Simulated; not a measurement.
# BIrPd: from a guess to a relaxed structure

The task: take a trial cell of BIrPd to zero force and stress.

Computed with an electronic-structure code (DFT PBE, scalar-relativistic, plane waves, PAW, unless a step's input says otherwise).

## 1. The structure to begin with

The structure is tetragonal, space group P4mm (No. 99). The conventional cell has a = 2.548 Å, b = 2.548 Å, c = 6.138 Å, α = 90.00°, β = 90.00°, γ = 90.00°. Around B (site symmetry 4mm) lie 4 Ir at 1.89 Å. Pd (site symmetry 4mm) is surrounded by 4 Pd at 2.55 Å and 1 Ir at 2.82 Å. Ir (site symmetry 4mm) is surrounded by 4 B at 1.89 Å.

Structure file:

```
B Pd Ir
1.0
     2.54784    0.00000    0.00000
     0.00000    2.54784    0.00000
     0.00000    0.00000    6.13831
B Pd Ir
1 1 1
Direct
  0.50000 0.50000 0.98558
  0.00000 0.00000 0.43315
  0.00000 0.00000 0.89306
```

Recipe of the guess: random cell by space group and Wyckoff sites (P4mm, No. 99). The dimensions are guesses.

## 2. Probe: one point on a coarse mesh

File input.yaml:

```yaml
crystal:
  lattice:
    - [2.54784128, 0.0, 0.0]
    - [0.0, 2.54784128, 0.0]
    - [0.0, 0.0, 6.13831005]
  atoms:
    - { symbol: B, position: [0.5, 0.5, 0.98558061] }
    - { symbol: Pd, position: [0.0, 0.0, 0.43314573] }
    - { symbol: Ir, position: [0.0, 0.0, 0.89305778] }
basis:
  ecutwfc: 420
kpoints:
  mp_grid: { grid: [6, 6, 4] }
hamiltonian:
  xc: pbe
scf:
  occupations: { method: gaussian, width: 0.1 }
  lower_state_search: "off"
output:
  forces: true
  stress: true
  eigenvalues: true
```

Started as:

```sh
> dft run input.yaml --threads 1 --pin off --max-ram 2560MiB --backend cpu --events-out ev --progress --plain --runs-dir out
```

Output, cut to the lines that bear on the results:

```text
[...]
SCF converged after 7 iterations
Free energy (F): -19060.906000 eV
[...]
E sigma→0 (E₀):  -19060.902895 eV
Entropy (-TS):   -0.006208 eV (-2.069 meV/atom)
Fermi energy:    17.784558 eV
[...]
--- Forces (eV/Å), atoms counted from 1 ---
  atom   1  B     -0.00000000     0.00000000     5.02277482
  atom   2  Pd    -0.00000000     0.00000000    -0.12238110
  atom   3  Ir     0.00000000     0.00000000    -4.90039212
[...]
--- Stress (GPa, compression-positive) ---
       90.389142       0.000000       0.000000
        0.000000      90.389142       0.000000
        0.000000       0.000000      -1.455992
  P = ⅓ Tr σ = 59.7741 GPa (597.741 kbar)
--- Band table (eV; the first three rows and the last of 30) ---
  k-point 0: bands = ["-75.1337", "-65.9179", "-32.0649", "-32.0649", "-31.7802", "-31.5196", "-31.4811", "-31.4811", "4.2432", "9.5935", "10.7068", "13.0713", "13.2757", "14.2246", "15.1737", "15.1737", "16.7195", "17.3412", "17.3412", "18.1162", "18.5334", "22.9789", "22.9789"]
[...]
```

Wall time 1.4 s (1 thread of Intel Xeon Platinum 8488C (Sapphire Rapids), shared host); peak memory 0.36 GiB.

Read-out: pressure 59.8 GPa, largest force 5.02 eV/Å, gap on this mesh none (metal). A guess like this is first relaxed loosely on the coarse mesh.

## 3. Rough relaxation on the coarse mesh

input.yaml, as its differences from that of step 2:

```diff
@@ -22 +22,6 @@
   eigenvalues: true
+relax:
+  adjacent_minimum: "off"
+  f_tol: 0.04
+  max_steps: 70
+  cell: { stress_tol: 0.4 }
```

Started as:

```sh
> dft run input.yaml --threads 1 --pin off --max-ram 2560MiB --backend cpu --events-out ev --progress --plain --runs-dir out
```

Output:

```text
Warning: RAYON_NUM_THREADS=1 ignored (pool sized by the plan → 1); use --threads N
Engine: dft, x86_64-unknown-linux-gnu
Pseudopotentials: kind: paw
Pseudopotential: B, paw, valence charge 3, recommended cutoff 420 eV (normal), B.paw
Pseudopotential: Pd, paw, valence charge 18, recommended cutoff 420 eV (normal), Pd.paw
Pseudopotential: Ir, paw, valence charge 17, recommended cutoff 420 eV (normal), Ir.paw
Functional definition: PBE
  parameter kappa = 0.804
  parameter beta = 0.06672455060314922
  exchange = pbe_x(kappa = kappa, mu = beta*pi^2/3)
  correlation = pbe_c(beta = beta)
Crystal: 3 atoms, lattice volume = 39.847 Å³
Basis set: ecut = 420 eV, 769 PW (Γ), exchange–correlation on 36×36×90 points (8 copies of the dense FFT grid, shifted against one another)
Bands: 23, of which v1, the nominal top of the filled ones, is band 19 counted from 1 (18 counted from 0)
Symmetry: 8 space group operations
Space group: P4mm (ITA 99), of the structure as read, at distance tolerance 3.4e-5 Å
k-points: 30 of 144 (time reversal used)
Non-local potential: B, projectors of the file, l = 0: 2, l = 1: 2, l = 2: 1
Non-local potential: Pd, projectors of the file, l = 0: 2, l = 1: 2, l = 2: 2, l = 3: 1
Non-local potential: Ir, projectors of the file, l = 0: 3, l = 1: 2, l = 2: 2, l = 3: 1
PAW form: soft (Blöchl's): semilocal exchange-correlation on the pseudo side does not see the compensation charge
PAW one-centre angular grid: B, 110 points (default); XC on 64 Gauss nodes
PAW one-centre angular grid: Pd, 590 points (default); XC on 64 Gauss nodes
PAW one-centre angular grid: Ir, 590 points (default); XC on 64 Gauss nodes
Initial density: superposition of atomic densities (neutral atoms: chi_scale 0, normalization atom), corrected by the library's trained network
Initial wavefunctions: pseudopotential atomic-orbital guess
Functional: x = pbe(κ = 0.804, μ = 0.2195149727645171), c = pbe(β = 0.06672455060314922)
SCF iter   1: F=—  HF=-19060.920631 eV  |F-HF|=—  |Δ(HF+E_count)|=         —  Δρ=1.60e-2  dr2=1.53e-1  ethr=1.77e-3  ⟨swp⟩=5.3  Hψ=2926  notcnv=0
preconditioner: auto → none  [insulator: Δε(μ)=0.105 eV  Ē_g=7.949 eV  σ=0.100 eV  W_gap=0.53  n_scr=16 (ndim 8)  ℏωp=27.6 eV  f_vac=0.000  D(μ)=1.62/eV (n_scr^D=16)  ε∞_Penn≈13.0]
SCF iter   2: F=—  HF=-19060.906615 eV  |F-HF|=—  |Δ(HF+E_count)|=   1.40e-2  Δρ=5.83e-3  dr2=9.47e-3  ethr=4.02e-4  ⟨swp⟩=1.0  Hψ=930  notcnv=0  defer=6
SCF iter   3: F=—  HF=-19060.906830 eV  |F-HF|=—  |Δ(HF+E_count)|=   2.14e-4  Δρ=2.92e-3  dr2=6.72e-3  ethr=2.49e-5  ⟨swp⟩=2.0  Hψ=992  notcnv=0  defer=6
SCF iter   4: F=—  HF=-19060.906019 eV  |F-HF|=—  |Δ(HF+E_count)|=   8.11e-4  Δρ=1.65e-3  dr2=8.12e-4  ethr=1.77e-5  ⟨swp⟩=2.0  Hψ=963  notcnv=0  defer=6
SCF iter   5: F=—  HF=-19060.906006 eV  |F-HF|=—  |Δ(HF+E_count)|=   1.31e-5  Δρ=4.24e-4  dr2=2.32e-5  ethr=2.14e-6  ⟨swp⟩=2.1  Hψ=927  notcnv=0  defer=6
SCF iter   6: F=—  HF=-19060.905999 eV  |F-HF|=—  |Δ(HF+E_count)|=   6.42e-6  Δρ=6.85e-5  dr2=8.44e-7  ethr=6.11e-8  ⟨swp⟩=2.2  Hψ=937  notcnv=0  defer=6
SCF iter   7: F=-19060.906000 eV  HF=-19060.906000 eV  |F-HF|=5.30e-9  |Δ(HF+E_count)|=   5.26e-7  Δρ=1.24e-5  dr2=4.65e-8  ethr=2.63e-10  ⟨swp⟩=6.5  Hψ=3052  notcnv=0
SCF 1 converged in 7 iterations: F = -19060.906000 eV  dr2 = 4.65e-8
relax step   1: F+E_penalty+E_count = -19060.90599964 eV  Δ(F+E_penalty+E_count) = +0.000e0 eV  max|allowed force component| = 5.023e0 eV/Å  Δτ_max = 0.0000 Å  P = +59.774 GPa  Ω = 39.847 Å³  (7 SCF iters, dr2 threshold 1.00e-7 eV, accepted)
Crystal: 3 atoms, lattice volume = 43.158 Å³
Basis set: ecut = 420 eV, 833 PW (Γ), exchange–correlation on 36×36×90 points (8 copies of the dense FFT grid, shifted against one another)
Initial density: handed on by an earlier stage of this run
Initial wavefunctions: those handed on with the density
iter 1 solved again at ethr=1.86e-3 eV; its pass at ethr=3.10e-3 eV (dr2=7.06e-1 eV) is discarded
SCF iter   1: F=—  HF=-19062.729387 eV  |F-HF|=—  |Δ(HF+E_count)|=         —  Δρ=2.41e-2  dr2=7.08e-1  ethr=1.86e-3  ⟨swp⟩=1.0  Hψ=4100  notcnv=0
preconditioner: auto → none  [insulator: Δε(μ)=0.112 eV  Ē_g=7.223 eV  σ=0.100 eV  W_gap=0.53  n_scr=16 (ndim 8)  ℏωp=26.5 eV  f_vac=0.000  D(μ)=0.76/eV (n_scr^D=2)  ε∞_Penn≈14.5]
SCF iter   2: F=—  HF=-19062.631423 eV  |F-HF|=—  |Δ(HF+E_count)|=   9.80e-2  Δρ=6.99e-3  dr2=2.67e-2  ethr=1.86e-3  ⟨swp⟩=2.0  Hψ=818  notcnv=0
SCF iter   3: F=—  HF=-19062.627885 eV  |F-HF|=—  |Δ(HF+E_count)|=   3.54e-3  Δρ=2.66e-3  dr2=8.18e-3  ethr=7.03e-5  ⟨swp⟩=2.4  Hψ=1220  notcnv=0  defer=3
SCF iter   4: F=—  HF=-19062.626727 eV  |F-HF|=—  |Δ(HF+E_count)|=   1.16e-3  Δρ=1.44e-3  dr2=1.54e-3  ethr=2.15e-5  ⟨swp⟩=2.0  Hψ=992  notcnv=0  defer=3
SCF iter   5: F=—  HF=-19062.626494 eV  |F-HF|=—  |Δ(HF+E_count)|=   2.33e-4  Δρ=5.19e-4  dr2=7.60e-5  ethr=4.05e-6  ⟨swp⟩=2.0  Hψ=920  notcnv=0  defer=3
SCF iter   6: F=—  HF=-19062.626462 eV  |F-HF|=—  |Δ(HF+E_count)|=   3.17e-5  Δρ=1.29e-4  dr2=3.55e-6  ethr=2.00e-7  ⟨swp⟩=2.2  Hψ=946  notcnv=0  defer=3
SCF iter   7: F=-19062.626464 eV  HF=-19062.626464 eV  |F-HF|=7.78e-8  |Δ(HF+E_count)|=   1.40e-6  Δρ=2.38e-5  dr2=1.10e-7  ethr=7.89e-10  ⟨swp⟩=4.1  Hψ=3087  notcnv=0
the search or the solves at the SCF's close seem to have found levels that the self-consistency loop had missed (the run counts 1). By its estimate they hold under 1e-12 electrons; where the run keeps them, the occupations were computed again with them
SCF 2 converged in 7 iterations: F = -19062.626464 eV  dr2 = 1.10e-7
relax step   2: F+E_penalty+E_count = -19062.62646368 eV  Δ(F+E_penalty+E_count) = -1.720e0 eV  max|allowed force component| = 2.290e0 eV/Å  Δτ_max = 0.0439 Å  P = +17.559 GPa  Ω = 43.158 Å³  energy of the carried Pulay correction = -2.670e-3 eV  (7 SCF iters, dr2 threshold 3.00e-7 eV, accepted)
Crystal: 3 atoms, lattice volume = 42.671 Å³
Basis set: ecut = 420 eV, 847 PW (Γ), exchange–correlation on 36×36×90 points (8 copies of the dense FFT grid, shifted against one another)
iter 1 solved again at ethr=2.87e-4 eV; its pass at ethr=3.10e-3 eV (dr2=1.09e-1 eV) is discarded
SCF iter   1: F=—  HF=-19063.230412 eV  |F-HF|=—  |Δ(HF+E_count)|=         —  Δρ=1.67e-2  dr2=1.09e-1  ethr=2.87e-4  ⟨swp⟩=1.0  Hψ=4069  notcnv=0
preconditioner: auto → none  [insulator: Δε(μ)=0.118 eV  Ē_g=6.954 eV  σ=0.100 eV  W_gap=0.53  n_scr=16 (ndim 8)  ℏωp=26.7 eV  f_vac=0.000  D(μ)=1.50/eV (n_scr^D=8)  ε∞_Penn≈15.7]
SCF iter   2: F=—  HF=-19063.214629 eV  |F-HF|=—  |Δ(HF+E_count)|=   1.58e-2  Δρ=6.87e-3  dr2=1.31e-2  ethr=2.87e-4  ⟨swp⟩=2.9  Hψ=1048  notcnv=0
SCF iter   3: F=—  HF=-19063.214045 eV  |F-HF|=—  |Δ(HF+E_count)|=   5.84e-4  Δρ=2.02e-3  dr2=1.45e-3  ethr=3.44e-5  ⟨swp⟩=1.1  Hψ=693  notcnv=0
SCF iter   4: F=—  HF=-19063.214058 eV  |F-HF|=—  |Δ(HF+E_count)|=   1.24e-5  Δρ=4.87e-4  dr2=2.80e-4  ethr=3.82e-6  ⟨swp⟩=2.0  Hψ=955  notcnv=0
SCF iter   5: F=—  HF=-19063.213955 eV  |F-HF|=—  |Δ(HF+E_count)|=   1.03e-4  Δρ=2.58e-4  dr2=3.82e-5  ethr=7.38e-7  ⟨swp⟩=2.0  Hψ=996  notcnv=0
SCF iter   6: F=—  HF=-19063.213949 eV  |F-HF|=—  |Δ(HF+E_count)|=   5.89e-6  Δρ=9.42e-5  dr2=1.65e-6  ethr=1.01e-7  ⟨swp⟩=2.0  Hψ=926  notcnv=0
SCF iter   7: F=-19063.213949 eV  HF=-19063.213949 eV  |F-HF|=1.17e-8  |Δ(HF+E_count)|=   1.42e-7  Δρ=2.04e-5  dr2=6.51e-8  ethr=7.89e-10  ⟨swp⟩=5.2  Hψ=2764  notcnv=0
SCF 3 converged in 7 iterations: F = -19063.213949 eV  dr2 = 6.51e-8
relax step   3: F+E_penalty+E_count = -19063.21394923 eV  Δ(F+E_penalty+E_count) = -5.875e-1 eV  max|allowed force component| = 1.654e0 eV/Å  Δτ_max = 0.0918 Å  P = +5.276 GPa  Ω = 42.671 Å³  energy of the carried Pulay correction = -2.290e-3 eV  (7 SCF iters, dr2 threshold 3.00e-7 eV, accepted)
[... from here on, the SCF cycles and remarks between the steps are left out ...]
relax step   4: F+E_penalty+E_count = -19063.61756991 eV  Δ(F+E_penalty+E_count) = -4.036e-1 eV  max|allowed force component| = 1.138e0 eV/Å  Δτ_max = 0.1395 Å  P = +0.620 GPa  Ω = 41.189 Å³  energy of the carried Pulay correction = -1.108e-3 eV  (9 SCF iters, dr2 threshold 3.00e-7 eV, accepted)
relax step   5: F+E_penalty+E_count = -19063.67642376 eV  Δ(F+E_penalty+E_count) = -5.885e-2 eV  max|allowed force component| = 1.090e0 eV/Å  Δτ_max = 0.1962 Å  P = +4.208 GPa  Ω = 39.007 Å³  energy of the carried Pulay correction = +7.126e-4 eV  (8 SCF iters, dr2 threshold 3.00e-7 eV, accepted)
relax step   6: F+E_penalty+E_count = -19063.64110526 eV  Δ(F+E_penalty+E_count) = +3.532e-2 eV  max|allowed force component| = 1.691e0 eV/Å  Δτ_max = 0.0932 Å  P = -5.369 GPa  Ω = 39.831 Å³  energy of the carried Pulay correction = +1.333e-5 eV  (7 SCF iters, dr2 threshold 3.00e-7 eV, rejected (line search))
relax step   7: F+E_penalty+E_count = -19063.74814404 eV  Δ(F+E_penalty+E_count) = -7.172e-2 eV  max|allowed force component| = 1.035e-1 eV/Å  Δτ_max = 0.0389 Å  P = -0.705 GPa  Ω = 39.642 Å³  energy of the carried Pulay correction = +1.727e-4 eV  (8 SCF iters, accepted)
relax step   8: F+E_penalty+E_count = -19063.75006937 eV  Δ(F+E_penalty+E_count) = -1.925e-3 eV  max|allowed force component| = 9.203e-3 eV/Å  Δτ_max = 0.0077 Å  P = +0.253 GPa  Ω = 39.576 Å³  energy of the carried Pulay correction = +2.282e-4 eV  (6 SCF iters, dr2 threshold 3.00e-7 eV, accepted)
relax step   9: F+E_penalty+E_count = -19063.75225995 eV  Δ(F+E_penalty+E_count) = -2.191e-3 eV  max|allowed force component| = 1.040e-2 eV/Å  Δτ_max = 0.0000 Å  P = +0.354 GPa  Ω = 39.576 Å³  stress off target by 4.73e-1 GPa  SCF on the basis re-selected at this cell (its energy is not comparable with the rows above)  (6 SCF iters)
relax step  10: F+E_penalty+E_count = -19063.75235366 eV  Δ(F+E_penalty+E_count) = -9.371e-5 eV  max|allowed force component| = 1.395e-2 eV/Å  Δτ_max = 0.0027 Å  P = -0.024 GPa  Ω = 39.664 Å³  energy of the carried Pulay correction = -6.454e-5 eV  (6 SCF iters, dr2 threshold 3.00e-7 eV, accepted)
iter 1 solved again at ethr=4.27e-8 eV; its pass at ethr=3.10e-3 eV (dr2=1.62e-5 eV) is discarded
SCF iter   1: F=—  HF=-19063.752389 eV  |F-HF|=—  |Δ(HF+E_count)|=         —  Δρ=8.15e-6  dr2=8.28e-9  ethr=4.27e-8  ⟨swp⟩=4.2  Hψ=4848  notcnv=0
preconditioner: auto → Kerker (q_TF=auto, 2.709 Å⁻¹)  [metal: Δε(μ)=0.057 eV  Ē_g=7.317 eV  σ=0.100 eV  W_gap=0.30  n_scr=16 (ndim 8)  ℏωp=27.7 eV  f_vac=0.000  D(μ)=1.38/eV (n_scr^D=8)]
SCF iter   2: F=—  HF=-19063.752426 eV  |F-HF|=—  |Δ(HF+E_count)|=   3.64e-5  Δρ=4.35e-6  dr2=2.48e-9  ethr=2.18e-11  ⟨swp⟩=2.7  Hψ=1388  notcnv=0
iter 3 did not close the SCF: its close was put off for the readings that it lacked (scf_convergence_deferred on its scf_iter line)
SCF iter   3: F=-19063.752426 eV  HF=-19063.752426 eV  |F-HF|=2.47e-10  |Δ(HF+E_count)|=  9.75e-10  Δρ=6.80e-7  dr2=3.84e-10  ethr=6.52e-12  ⟨swp⟩=2.5  Hψ=1221  notcnv=0
iter 4 did not close the SCF: its close was put off for the readings that it lacked (scf_convergence_deferred on its scf_iter line)
SCF iter   4: F=-19063.752426 eV  HF=-19063.752426 eV  |F-HF|=4.73e-11  |Δ(HF+E_count)|=  1.09e-11  Δρ=2.76e-7  dr2=7.66e-11  ethr=1.01e-12  ⟨swp⟩=1.1  Hψ=692  notcnv=0
iter 5 did not close the SCF: its close was put off for the readings that it lacked (scf_convergence_deferred on its scf_iter line)
SCF iter   5: F=-19063.752426 eV  HF=-19063.752426 eV  |F-HF|=1.09e-11  |Δ(HF+E_count)|=  1.46e-11  Δρ=1.50e-7  dr2=2.05e-11  ethr=1.00e-12  ⟨swp⟩=1.0  Hψ=690  notcnv=0
iter 6 did not close the SCF: its close was put off for the readings that it lacked (scf_convergence_deferred on its scf_iter line)
SCF iter   6: F=-19063.752426 eV  HF=-19063.752426 eV  |F-HF|=3.64e-12  |Δ(HF+E_count)|=  3.64e-12  Δρ=2.68e-8  dr2=5.16e-13  ethr=1.00e-12  ⟨swp⟩=1.0  Hψ=690  notcnv=0
SCF iter   7: F=-19063.752426 eV  HF=-19063.752426 eV  |F-HF|=0.00e0  |Δ(HF+E_count)|=  3.64e-12  Δρ=1.21e-8  dr2=9.40e-14  ethr=1.00e-12  ⟨swp⟩=1.2  Hψ=1508  notcnv=0
SCF 11 converged in 7 iterations: F = -19063.752426 eV  dr2 = 9.40e-14
relax step  11: F+E_penalty+E_count = -19063.75242588 eV  Δ(F+E_penalty+E_count) = -7.222e-5 eV  max|allowed force component| = 1.398e-2 eV/Å  Δτ_max = 0.0000 Å  P = -0.025 GPa  Ω = 39.664 Å³  stress off target by 7.89e-2 GPa  SCF on the basis re-selected at this cell (its energy is not comparable with the rows above)  (7 SCF iters)
basis re-selected at this cell: Δ(F+E_penalty+E_count) = -7.222e-5 eV, ΔP = -0.001 GPa vs the last step (what re-selecting the basis moved, of the pressure what is left beyond the Pulay correction that the steps carried, after the strain that the cell walked since its last selection, with what the two solves' SCF thresholds leave and, on support functions, any second-order correction that the steps lacked; it is no measure of the basis error at this ecutwfc). This SCF's stress stands 7.89e-2 GPa from its target on what of the cell is left free (relax.cell.stress_tol is 4.00e-1 GPa) and its largest allowed force component is 1.40e-2 eV/Å (relax.f_tol is 4.00e-2 eV/Å): within both
SCF converged after 7 iterations
Free energy (F): -19063.752426 eV
Harris-Foulkes:  -19063.752426 eV  (|F-HF|=0.00e0)
Internal energy: -19063.745514 eV  (E = F + TS)
E sigma→0 (E₀):  -19063.748970 eV
Entropy (-TS):   -0.006912 eV (-2.304 meV/atom)
Fermi energy:    17.826687 eV
--- Per-component energies (eV) ---
  E_band       = -347.555355
  E_kinetic    = 1183.517391
  E_local      = -3559.993574  (includes V_loc(G=0)·N_el)
  E_nonlocal   = 301.927843
  E_hartree    = 1420.333708
  E_xc         = -467.958520
  E_vxc        = -548.820236  (∫ρ·V_xc dr)
  E_paw        = -13052.740202  (= ΣΔE_a)
  E_vpaw       = -564.854440  (= ΣTr[D̂ρ^β])
  E_aug_tail   = 0.000260  (compensation charges beyond the density's cutoff)
  E_ewald      = -4888.832421
  E_smearing   = -0.006912  (= −TS)
  E_closure    = 0.000000  (closes the sum)
  Σ components = -19063.752426   (vs F -19063.752426, Δ=0.00e0)
--- Forces (eV/Å), atoms counted from 1 ---
  atom   1  B      0.00000000     0.00000000    -0.01398205
  atom   2  Pd    -0.00000000    -0.00000000     0.00233174
  atom   3  Ir     0.00000000    -0.00000000     0.01165004
  max |Σ_I F_I| component: 2.74e-7 eV/Å
--- Stress (GPa, compression-positive) ---
        0.001397      -0.000000      -0.000000
       -0.000000       0.001397      -0.000000
       -0.000000      -0.000000      -0.078884
  P = ⅓ Tr σ = -0.0254 GPa (-0.254 kbar)
--- Band table (eV; the first three rows and the last of 30) ---
  k-point 0: bands = ["-74.2268", "-66.3818", "-32.2231", "-31.9628", "-31.9628", "-31.0285", "-31.0159", "-31.0159", "6.3178", "11.1009", "12.3639", "13.1141", "13.7296", "14.9800", "14.9800", "15.1723", "17.1405", "17.3758", "17.3758", "17.8501", "20.8090", "23.0106", "23.0106"]
  k-point 1: bands = ["-74.2268", "-66.3819", "-32.2065", "-31.9626", "-31.9626", "-31.0474", "-31.0161", "-31.0161", "6.4277", "10.9677", "12.3961", "13.2618", "13.6843", "14.9633", "15.2019", "15.2019", "16.9928", "16.9928", "17.1487", "17.8404", "21.2397", "23.2434", "23.2434"]
  k-point 2: bands = ["-74.2268", "-66.3819", "-32.1894", "-31.9625", "-31.9625", "-31.0668", "-31.0163", "-31.0163", "6.5447", "10.8028", "12.4305", "13.6367", "13.6979", "14.4398", "15.5601", "15.5601", "16.4873", "16.4873", "17.1573", "17.8305", "22.2563", "23.4658", "23.4658"]
  k-point 29: bands = ["-74.1846", "-66.3415", "-32.1745", "-32.1745", "-32.1436", "-31.3829", "-31.3829", "-30.9829", "9.3247", "11.7876", "11.7876", "12.7354", "14.6652", "14.6652", "15.5529", "16.1094", "18.1226", "19.5947", "19.8113", "20.0970", "20.0970", "24.1886", "24.1886"]
--- Relaxed structure (9 steps of the walk, 8 accepted, 2 SCFs on fresh bases) ---
  F+E_penalty+E_count = -19063.75242588 eV   max|allowed force component| = 1.398e-2 eV/Å   (the final SCF, on the basis selected at the relaxed cell)
  cell:  # Å, volume = 39.6643 Å³
    - [2.7298782087283735, 2.5141222053347747e-34, -2.0112977642678198e-33]
    - [2.5141222053347747e-34, 2.7298782087283735, 0.0]
    - [-4.845658706003731e-33, 0.0, 5.322469446362328]
  atoms:
    - { symbol: B, position: [0.5, 0.5, 1.0579133596872141] }
    - { symbol: Pd, position: [-1.3606318129428472e-33, 2.470827642944654e-83, 0.37815995574389005] }
    - { symbol: Ir, position: [6.8031590647142326e-34, -1.6472184286297693e-83, 0.8757108045688957] }
```

It took 21 s on 1 thread of Intel Xeon Platinum 8488C (Sapphire Rapids), shared host; peak memory 0.39 GiB.

The steps of the relaxation:

```csv
step,E - E(step 1) (eV/cell),largest force component (eV/Å),pressure (GPa),volume (Å³)
1,0.0000,5.0228,59.77,39.85
2,-1.7205,2.2896,17.56,43.16
3,-2.3079,1.6536,5.28,42.67
4,-2.7116,1.1383,0.62,41.19
5,-2.7704,1.0898,4.21,39.01
6,-2.7351,1.6913,-5.37,39.83
7,-2.8421,0.1035,-0.71,39.64
8,-2.8441,0.0092,0.25,39.58
9,-2.8463,0.0104,0.35,39.58
10,-2.8464,0.0140,-0.02,39.66
11,-2.8464,0.0140,-0.03,39.66
```

Step 1 is the start. Steps 9, 11 each repeat the geometry before them on a plane-wave basis chosen anew, so the energy can jump there without any move. Step 6 was tried and not accepted.

|  | before | after | change |
| --- | --- | --- | --- |
| a (Å) | 2.548 | 2.730 | +7.1 % |
| b (Å) | 2.548 | 2.730 | +7.1 % |
| c (Å) | 6.138 | 5.322 | -13.3 % |
| volume (Å³/atom) | 13.28 | 13.22 | -0.5 % |
| shortest distance (Å) | 1.889 | 2.160 | +14.4 % |
| space group (0.01 Å) | P4mm | P4mm | same |

The run keeps the 8 symmetry operations of the start, so it could not have lowered the symmetry.

## 4. Spin check on a coarse mesh

File input.yaml:

```yaml
crystal:
  lattice:
    - [2.7298782087, 0.0, 0.0]
    - [0.0, 2.7298782087, 0.0]
    - [0.0, 0.0, 5.3224694464]
  atoms:
    - { symbol: B, position: [0.5, 0.5, 0.0579133597] }
    - { symbol: Pd, position: [0.0, 0.0, 0.3781599557], spin: 1.0 }
    - { symbol: Ir, position: [0.0, 0.0, 0.8757108046], spin: 1.0 }
basis:
  ecutwfc: 420
kpoints:
  mp_grid: { grid: [6, 6, 4] }
hamiltonian:
  xc: pbe
scf:
  occupations: { method: gaussian, width: 0.1 }
  lower_state_search: "off"
output:
  forces: true
  stress: true
  eigenvalues: true
  populations: true
magnetization:
  spin_polarized: true
```

Started as:

```sh
> dft run input.yaml --threads 1 --pin off --max-ram 2560MiB --backend cpu --events-out ev --progress --plain --runs-dir out
```

Output, cut to the lines that bear on the results:

```text
[...]
SCF converged after 15 iterations
Magnetization: -0.0000 μB (19.0000 up, 19.0000 down)
Absolute magnetization: 0.0000 μB (∫|ρ↑−ρ↓|, with the PAW one-centre terms)
Spin contamination: 0.0000 ħ² per cell (⟨S²⟩ above its minimum at these occupations)
[...]
        0.001406      -0.000000       0.000000
       -0.000000       0.001406      -0.000000
        0.000000      -0.000000      -0.078935
  P = ⅓ Tr σ = -0.0254 GPa (-0.254 kbar)
--- Band table (eV; the first three rows and the last of 60) ---
[... band rows left out ...]
[...]
--- Löwdin populations: 3 sites ---
  site symbol       q [e]    m [muB]
     0      B      3.8166    -0.0000
     1     Pd     17.2212     0.0000
     2     Ir     16.6230    -0.0000
  spilling = 0.008924 (of n_electrons = 38.000000)
```

It took 6.6 s on 1 thread of Intel Xeon Platinum 8488C (Sapphire Rapids), shared host; peak memory 0.39 GiB.

Per atom:

```csv
atom,Löwdin electrons
B1,3.82
Pd2,17.22
Ir3,16.62
```

The Löwdin counts miss 0.34 of the 38 electrons, which the atomic orbitals do not span, so they are no charges.

The same cell is solved with trial moments on Ir and Pd. The largest site moment that stays is 0.00 μB and the cell's total 0.00 μB. The workflow keeps spin only above 0.25 μB on a site, so the next run goes without spin.

(Continued in part 2 of 3.)
